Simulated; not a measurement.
A first try at a ladder of methods at one geometry of CH₆GeSiTe, SMILES [CH2]1[GeH2][SiH2][Te]1, using the program's Python interface.

The script, `methods_ch6gesite.py`:
```python
import warnings

import dft as az

BASIS = "def2-SVP"

warnings.simplefilter("ignore", az.DeckWarning)

geometry_ang = [
    ("C", (-1.3012, 0.5603, -0.0282)),
    ("Ge", (0.5012, 0.6524, -0.6645)),
    ("Si", (0.8842, -1.195, 0.5873)),
    ("Te", (-1.3774, -1.1042, 1.2843)),
    ("H", (-1.5905, 1.5281, 0.4958)),
    ("H", (-2.0389, 0.4871, -0.9003)),
    ("H", (0.6387, 0.3685, -2.1786)),
    ("H", (1.2958, 1.9221, -0.1467)),
    ("H", (1.2307, -2.3565, -0.1816)),
    ("H", (1.8406, -0.914, 1.7355)),
]
geometry = az.Crystal.molecule()
for symbol, xyz in geometry_ang:
    geometry = geometry.atom(symbol, xyz)

calculation = (
    geometry.calculation()
    .basis(gaussian=BASIS)
    .hubbard("C", "p", u_eff=4.0)
)

methods = ["mp2", "ccsd", "ccsd_t"]
batch = az.Session.batch([calculation.correlation(m).input() for m in methods])
reports = sorted(batch.plan().execute().molecular_reports, key=lambda each: each["member"])
print(f"Hartree-Fock reference {reports[0]['reference_energy_ev'] / 27.211386246:.6f} Ha")
best = reports[-1]["free_energy_ev"] - reports[-1]["reference_energy_ev"]
for method, each in zip(methods, reports):
    gained = each["free_energy_ev"] - each["reference_energy_ev"]
    print(f"{method:8s} total {each['free_energy_ev'] / 27.211386246:.6f} Ha  correlation {gained:9.4f} eV  ({100 * gained / best:.1f} % of the last)")
```

`python methods_ch6gesite.py` gives:
```text
Traceback (most recent call last):
  File "methods_ch6gesite.py", line 32, in <module>
    batch = az.Session.batch([calculation.correlation(m).input() for m in methods])
dft.GaussianBasisError: member 0 of the batch: invalid value for `basis.gaussian`: such a run doesn't read hamiltonian.hubbard; remove what it names
```

What is wrong, and how is it mended?

The fault: a Hubbard U isn't read in a Gaussian basis. The correction:

```diff
--- before
+++ after
@@ -24,7 +24,3 @@
 
-calculation = (
-    geometry.calculation()
-    .basis(gaussian=BASIS)
-    .hubbard("C", "p", u_eff=4.0)
-)
+calculation = geometry.calculation().basis(gaussian=BASIS)
```

With that change:

Output of `python methods_ch6gesite.py`:
```text
Hartree-Fock reference -2672.240112 Ha
mp2      total -2672.833215 Ha  correlation  -16.1391 eV  (90.5 % of the last)
ccsd     total -2672.873814 Ha  correlation  -17.2439 eV  (96.7 % of the last)
ccsd_t   total -2672.895232 Ha  correlation  -17.8267 eV  (100.0 % of the last)
```

Total energies depend on the basis set; only differences at equal settings carry meaning. The geometry is a force-field or estimated start, not a minimum of this method, and the basis set is short of its limit. A lower total doesn't mark the better method: functionals have no common bound, and MP2 and coupled cluster aren't variational. def2 sets replace the cores of elements past krypton by effective core potentials. Inner cores stay frozen; a filled d shell under the valence of the heavier atoms is correlated with it.
